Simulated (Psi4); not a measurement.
**wB97M-V/3-21G run of CH2FI (fluoroiodomethane)**

What is the vertical electron affinity of CH2FI (fluoroiodomethane) at wB97M-V/3-21G? 

Program for the calculation: Psi4 1.11.

## Step 1: Starting point

CH2FI has 5 atoms, charge 0, and is taken as a singlet. SMILES: `FCI`. The shape is that of a PBE0-D4/def2-TZVP optimisation.

Bond lengths: F1–C2 1.353 Å, C2–I3 2.142 Å, C2–H4 1.088 Å, C2–H5 1.088 Å. Angles: F1–C2–I3 111.0°, F1–C2–H4 109.9°, F1–C2–H5 109.9°, I3–C2–H4 106.6°, I3–C2–H5 106.6°, H4–C2–H5 112.7°.

## Step 2: A single-point energy at wB97M-V/3-21G

run_ase.py reads:

```python
import numpy as np
from ase.calculators.psi4 import Psi4
from ase import Atoms

a = Atoms(['F', 'C', 'I', 'H', 'H'], positions=[
    [1.196300, 0.710900, -0.175500],
    [0.160600, -0.114100, 0.103400],
    [-1.632300, 0.547900, -0.864200],
    [0.368100, -1.112000, -0.277200],
    [-0.042700, -0.106200, 1.172200],
])
calc = Psi4(atoms=a, method='wb97m-v', basis='3-21G', memory='1600MB', num_threads=1, charge=0, multiplicity=1, label='calc')
calc.psi4.set_options({'scf_type': 'pk'})
a.calc = calc

print(f'energy: {a.get_potential_energy():.6f} eV')
```

Run with:

```sh
$ python run_ase.py
```

calc.dat:

```text
[...]
  Running in c1 symmetry.
[...]
  Nuclear repulsion =  218.169707053837925
[...]
  Multiplicity = 1
[...]
  Nalpha       = 35
  Nbeta        = 35
[...]
    Number of basis functions: 55
[...]
   @RKS iter   1: -7028.49048205809868   -2.39719e+00   6.69105e-03 DIIS/ADIIS
[...]
   @RKS iter   8: -7028.55000519171699   -2.13904e-08   2.90576e-07 DIIS
[...]
    Orbital Energies [Eh]
    ---------------------
    Doubly Occupied:
       1A   -1160.187726     2A   -176.038917     3A   -164.627853
       4A   -164.625805     5A   -164.625747     6A    -35.993144
       7A    -31.099488     8A    -31.093686     9A    -31.093494
      10A    -24.784723    11A    -22.976854    12A    -22.974879
      13A    -22.974768    14A    -22.970630    15A    -22.970628
      16A    -10.426434    17A     -6.527343    18A     -4.817916
      19A     -4.802274    20A     -4.801773    21A     -2.174669
      22A     -2.169525    23A     -2.169125    24A     -2.155978
      25A     -2.155969    26A     -1.346671    27A     -0.868150
      28A     -0.739125    29A     -0.631101    30A     -0.611144
      31A     -0.558515    32A     -0.459563    33A     -0.411385
      34A     -0.356086    35A     -0.349646
[...]
  @RKS Final Energy: -7028.55000519171699
   => Energetics <=
    Nuclear Repulsion Energy =            218.1697070538379251
    One-Electron Energy =              -10103.8107518792712654
    Two-Electron Energy =                3011.5103106320202642
    DFT Exchange-Correlation Energy =    -154.7066175260399916
    Empirical Dispersion Energy =           0.0000000000000000
    VV10 Nonlocal Energy =                  0.2873465277351640
    Total Energy =                      -7028.5500051917179007
[...]
 Multipole Moments:
 ------------------------------------------------------------------------------------
     Multipole            Electronic (a.u.)      Nuclear  (a.u.)        Total (a.u.)
 ------------------------------------------------------------------------------------
 L = 1.  Multiply by 2.5417464519 to convert [e a0] to [Debye]
 Dipole X            :         -9.9391594            9.9793001            0.0401407
 Dipole Y            :          2.5607341           -3.1679870           -0.6072528
 Dipole Z            :         -4.5943795            5.0271439            0.4327643
 Magnitude           :                                                    0.7467612
[...]
```

On the terminal:

```text
energy: -191256.587383 eV
```

Run time: 22 s. Hardware: 1 thread of Intel Xeon 6975P-C (Granite Rapids), shared host; peak memory 0.53 GiB.

## Step 3: The doublet anion

ch2fi.inp reads:

```
memory 1.6 GB

molecule {
  -1 2
  F      1.196300     0.710900    -0.175500
  C      0.160600    -0.114100     0.103400
  I     -1.632300     0.547900    -0.864200
  H      0.368100    -1.112000    -0.277200
  H     -0.042700    -0.106200     1.172200
  symmetry c1
}

set basis 3-21G
set reference uks
set scf_type pk

energy("wb97m-v")
```

Run with:

```sh
$ psi4 -i ch2fi.inp -o ch2fi.out -n 1
```

ch2fi.out:

```text
[...]
  Running in c1 symmetry.
[...]
  Nuclear repulsion =  218.169707053837925
[...]
  Multiplicity = 2
[...]
  Nalpha       = 36
  Nbeta        = 35
[...]
    Number of basis functions: 55
[...]
   @UKS iter   1: -7028.38163194849949   -2.28834e+00   8.06430e-03 ADIIS/DIIS
[...]
   @UKS iter   9: -7028.48600098937095   -5.24451e-08   5.26288e-07 DIIS
[...]
   @S^2 Observed:                7.514957682E-01
[...]
    Orbital Energies [Eh]
    ---------------------
    Alpha Occupied:
       1A   -1159.919765     2A   -175.770445     3A   -164.359110
       4A   -164.357654     5A   -164.357608     6A    -35.724393
       7A    -30.828996     8A    -30.825959     9A    -30.825802
      10A    -24.542882    11A    -22.706931    12A    -22.705511
      13A    -22.705424    14A    -22.703341    15A    -22.703338
      16A    -10.120965    17A     -6.258480    18A     -4.544058
      19A     -4.536063    20A     -4.535631    21A     -1.901694
      22A     -1.898786    23A     -1.898438    24A     -1.891785
      25A     -1.891775    26A     -1.108365    27A     -0.609704
      28A     -0.492423    29A     -0.384663    30A     -0.373803
      31A     -0.324812    32A     -0.224526    33A     -0.184064
      34A     -0.113774    35A     -0.107663    36A      0.074733
[...]
  @UKS Final Energy: -7028.48600098937095
   => Energetics <=
    Nuclear Repulsion Energy =            218.1697070538379251
    One-Electron Energy =              -10122.0775752450645086
    Two-Electron Energy =                3030.0112531425615998
    DFT Exchange-Correlation Energy =    -154.8788941467197446
    Empirical Dispersion Energy =           0.0000000000000000
    VV10 Nonlocal Energy =                  0.2895082060138291
    Total Energy =                      -7028.4860009893709503
[...]
 Multipole Moments:
 ------------------------------------------------------------------------------------
     Multipole            Electronic (a.u.)      Nuclear  (a.u.)        Total (a.u.)
 ------------------------------------------------------------------------------------
 L = 1.  Multiply by 2.5417464519 to convert [e a0] to [Debye]
 Dipole X            :        -10.0972660            9.9793001           -0.1179659
 Dipole Y            :          2.9346116           -3.1679870           -0.2333754
 Dipole Z            :         -4.8986469            5.0271439            0.1284970
 Magnitude           :                                                    0.2913614
[...]
```

Run time: 25 s. Hardware: 1 thread of Intel Xeon 6975P-C (Granite Rapids), shared host; peak memory 0.52 GiB.

## Step 4: Outcome

At wB97M-V/3-21G:

```
                                         quantity           value
                      singlet CH2FI: total energy  -7028.55001 Eh
                     singlet CH2FI: dipole moment          1.90 D
                       singlet CH2FI: HOMO energy        -9.51 eV
                       singlet CH2FI: LUMO energy         1.44 eV
                     singlet CH2FI: HOMO–LUMO gap        10.95 eV
                      doublet anion: total energy  -7028.48600 Eh
doublet anion: HOMO energy (highest over α and β)         2.03 eV
 doublet anion: LUMO energy (lowest over α and β)         8.83 eV
                              doublet anion: ⟨S²⟩           0.751
vertical electron affinity (to the doublet anion)       -1.742 eV
```

The anion lies 1.74 eV (168 kJ/mol) above the neutral: the electron isn't bound at this level, and such a value depends on the basis. Without diffuse functions anions come out too high. Relativity is left out (singlet CH2FI) although the molecule holds a heavy atom. The HOMO (doublet anion) lies at positive energy, 2.03 eV; only total energies tell whether the electron is bound. Relativity is left out (doublet anion) although the molecule holds a heavy atom.
